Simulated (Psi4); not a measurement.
**UBHLYP/def2-SVP (core potential) run of InSiH3ClO (SMILES [SiH3][O][In][Cl])**

Aim: the vertical ionisation energy of InSiH3ClO at UBHLYP/def2-SVP (core potential), from 2 runs. 

The calculation is run with Psi4 1.11.

1 further run of the same task is left out (set aside as unsound or not needed). Runs told in other sessions of the task aren't counted.

## Step 1: The system as given

The species is InSiH3ClO (7 atoms), meant as a doublet with charge 0. As SMILES, `[SiH3][O][In][Cl]`. The coordinates come from a PBE0-D4/def2-TZVP relaxation. This is one conformer, not always the lowest.

Bond lengths: Si1–O2 1.634 Å, O2–In3 1.993 Å, In3–Cl4 2.351 Å, Si1–H5 1.491 Å, Si1–H6 1.486 Å, Si1–H7 1.491 Å. Angles: Si1–O2–In3 137.3°, O2–In3–Cl4 115.6°, O2–Si1–H5 111.6°, O2–Si1–H6 108.5°, O2–Si1–H7 111.6°, H5–Si1–H6 108.8°, H5–Si1–H7 107.5°, H6–Si1–H7 108.8°.

## Step 2: A single-point energy at UBHLYP/def2-SVP (core potential)

File calc.inp:

```
memory 2200 mb

molecule {
  0 2
  Si
  O 1 1.634307
  In 2 1.993119 1 137.26934
  Cl 3 2.350865 2 115.56496 1 -179.94052
  H 1 1.491223 2 111.56215 3 -60.19969
  H 1 1.486172 5 108.80765 2 119.72306
  H 1 1.491165 6 108.80649 5 -116.83845
  units angstrom
  symmetry c1
}

set basis def2-SVP
set reference uks
set puream true
set e_convergence 1e-09
set d_convergence 1e-08
set scf_type pk
set dft_radial_points 99
set dft_spherical_points 590
set maxiter 100

energy_value, wavefunction = energy('bhhlyp', return_wfn=True)
oeprop(wavefunction, 'WIBERG_LOWDIN_INDICES', 'LOWDIN_CHARGES', 'MULLIKEN_CHARGES')
```

Launch:

```console
$ psi4 -n 1 calc.inp calc.out
```

calc.out:

```text
[...]
  Running in c1 symmetry.
[...]
  Nuclear repulsion =  283.742764124142354
[...]
  Multiplicity = 2
[...]
  Nalpha       = 32
  Nbeta        = 31
[...]
    Number of basis functions: 91
[...]
   @UKS iter   1: -1016.28320042167854   -1.26642e+00   7.86723e-03 DIIS/ADIIS
[...]
   @UKS iter  14: -1016.51700906227200   -8.41283e-12   5.93409e-09 DIIS
[...]
   @S^2 Observed:                7.565197422E-01
[...]
    Orbital Energies [Eh]
    ---------------------
    Alpha Occupied:
       1A   -102.747708     2A    -67.147667     3A    -19.672974
       4A     -9.860960     5A     -7.519126     6A     -7.511942
       7A     -7.511764     8A     -5.621900     9A     -4.989584
      10A     -3.890084    11A     -3.888604    12A     -3.888505
      13A     -3.339958    14A     -3.335732    15A     -3.332080
      16A     -1.085631    17A     -0.940733    18A     -0.911856
      19A     -0.910058    20A     -0.909607    21A     -0.903067
      22A     -0.873615    23A     -0.608897    24A     -0.511350
      25A     -0.450655    26A     -0.444371    27A     -0.438145
      28A     -0.375639    29A     -0.374568    30A     -0.371782
      31A     -0.360579    32A     -0.289071
[...]
  @UKS Final Energy: -1016.51700906227200
   => Energetics <=
    Nuclear Repulsion Energy =            283.7427641241423544
    One-Electron Energy =               -2043.0753356450579759
    Two-Electron Energy =                 781.8802049458677175
    DFT Exchange-Correlation Energy =     -39.0646424872239422
    Empirical Dispersion Energy =           0.0000000000000000
    VV10 Nonlocal Energy =                  0.0000000000000000
    Total Energy =                      -1016.5170090622719954
  UHF NO Occupations:
  HONO-2 :   30  A 1.9986825
  HONO-1 :   31  A 1.9983192
[...]
 Multipole Moments:
 ------------------------------------------------------------------------------------
     Multipole            Electronic (a.u.)      Nuclear  (a.u.)        Total (a.u.)
 ------------------------------------------------------------------------------------
 L = 1.  Multiply by 2.5417464519 to convert [e a0] to [Debye]
 Dipole X            :          0.0252189           -0.0242448            0.0009742
 Dipole Y            :        -36.0620733           35.0371394           -1.0249339
 Dipole Z            :         27.1170127          -27.4518571           -0.3348443
 Magnitude           :                                                    1.0782445
[...]
  Mulliken Charges: (a.u.)
   Center  Symbol    Alpha    Beta     Spin     Total
       1    SI     6.63673  6.64386 -0.00713  0.71942
       2     O     4.42488  4.27786  0.14702 -0.70274
       3    IN    10.46974  9.79841  0.67133  0.73185
       4    CL     8.74114  8.55659  0.18455 -0.29773
       5     H     0.57821  0.57907 -0.00086 -0.15727
       6     H     0.57108  0.56513  0.00595 -0.13621
       7     H     0.57823  0.57908 -0.00086 -0.15731
   Total alpha = 32.00000, Total beta = 31.00000, Total charge =  0.00000
  Lowdin Charges: (a.u.)
[...]
```

Run time: 21 s. Hardware: 1 thread of AMD EPYC 7R43 (Zen 3), shared host; peak memory 1.1 GiB.

## Step 3: The singlet cation

File clh3inosi.dat:

```
memory 2200 mb

molecule molecule1 {
  1 1
  Si
  O 1 R2
  In 2 R3 1 A3
  Cl 3 R4 2 A4 1 D4
  H 1 R5 2 A5 3 D5
  H 1 R6 5 A6 2 D6
  H 1 R7 6 A7 5 D7

  R2 = 1.634307
  R3 = 1.993119
  A3 = 137.26934
  R4 = 2.350865
  A4 = 115.56496
  D4 = -179.94052
  R5 = 1.491223
  A5 = 111.56215
  D5 = -60.19969
  R6 = 1.486172
  A6 = 108.80765
  D6 = 119.72306
  R7 = 1.491165
  A7 = 108.80649
  D7 = -116.83845
  units angstrom
  symmetry c1
}

set basis def2-SVP
set puream true
set e_convergence 1e-09
set d_convergence 1e-08
set scf_type pk
set dft_radial_points 99
set dft_spherical_points 590

result, w = energy('bhhlyp', return_wfn=True)
oeprop(w, 'QUADRUPOLE', 'MULLIKEN_CHARGES', 'MAYER_INDICES')
```

Launch:

```console
$ psi4 -i clh3inosi.dat -o clh3inosi.out -n 1
```

clh3inosi.out:

```text
[...]
    !!!  WARNING: ECP capability is in beta. Please check occupations closely.  !!!
[...]
  Running in c1 symmetry.
[...]
  Nuclear repulsion =  283.742764124142354
[...]
  Multiplicity = 1
[...]
  Nalpha       = 31
  Nbeta        = 31
[...]
    Number of basis functions: 91
[...]
   @RKS iter   1: -1015.93591663645930   -9.19134e-01   7.44207e-03 ADIIS/DIIS
[...]
   @RKS iter  13: -1016.18242138832613   -1.30740e-11   8.47083e-09 DIIS
[...]
  @RKS Final Energy: -1016.18242138832613
   => Energetics <=
    Nuclear Repulsion Energy =            283.7427641241423544
    One-Electron Energy =               -2029.2817426475130560
    Two-Electron Energy =                 768.2474931659028243
    DFT Exchange-Correlation Energy =     -38.8909360308584127
    Empirical Dispersion Energy =           0.0000000000000000
    VV10 Nonlocal Energy =                  0.0000000000000000
    Total Energy =                      -1016.1824213883261336
[...]
 Multipole Moments:
 ------------------------------------------------------------------------------------
     Multipole            Electronic (a.u.)      Nuclear  (a.u.)        Total (a.u.)
 ------------------------------------------------------------------------------------
 L = 1.  Multiply by 2.5417464519 to convert [e a0] to [Debye]
 Dipole X            :          0.0254970           -0.0242448            0.0012523
 Dipole Y            :        -36.5405218           35.0371394           -1.5033824
 Dipole Z            :         27.1217426          -27.4518571           -0.3301145
 Magnitude           :                                                    1.5391997
 L = 2.  Multiply by 1.3450342976 to convert [e a0^2] to [Debye ang]
 Quadrupole XX       :        -46.8164262           10.3282606          -36.4881656
 Quadrupole XY       :          0.0242082           -0.0272012           -0.0029930
[...]
  Mulliken Charges: (a.u.)
   Center  Symbol    Alpha    Beta     Spin     Total
       1    SI     6.67155  6.67155  0.00000  0.65690
       2     O     4.30031  4.30031  0.00000 -0.60062
       3    IN     9.89195  9.89195  0.00000  1.21609
       4    CL     8.52070  8.52070  0.00000 -0.04140
       5     H     0.54645  0.54645  0.00000 -0.09290
       6     H     0.52254  0.52254  0.00000 -0.04509
       7     H     0.54649  0.54649  0.00000 -0.09298
   Total alpha = 31.00000, Total beta = 31.00000, Total charge =  1.00000
  Mayer Bond Indices:
[...]
```

It took 13 s on 1 thread of AMD EPYC 7R43 (Zen 3), shared host; peak memory 1.1 GiB.

## Step 4: What came out

At UBHLYP/def2-SVP (core potential):

| quantity | value |
| --- | --- |
| doublet InSiH3ClO: total energy | -1016.51701 Eh |
| doublet InSiH3ClO: dipole moment | 2.74 D |
| doublet InSiH3ClO: HOMO energy (highest over α and β) | -7.87 eV |
| doublet InSiH3ClO: LUMO energy (lowest over α and β) | -3.47 eV |
| doublet InSiH3ClO: ⟨S²⟩ | 0.757 |
| singlet cation: total energy | -1016.18242 Eh |
| singlet cation: HOMO energy | -14.37 eV |
| singlet cation: LUMO energy | -10.31 eV |
| singlet cation: HOMO–LUMO gap | 4.06 eV |
| vertical ionisation energy (to the singlet cation) | 9.105 eV |

**Reading.** The vertical ionisation energy comes to 9.10 eV (878 kJ/mol). Mulliken charges (doublet InSiH3ClO) run from -0.70 on O2 to +0.73 on In3; they depend strongly on the basis. Mulliken charges (singlet cation) run from -0.60 on O2 to +1.22 on In3; they depend strongly on the basis.
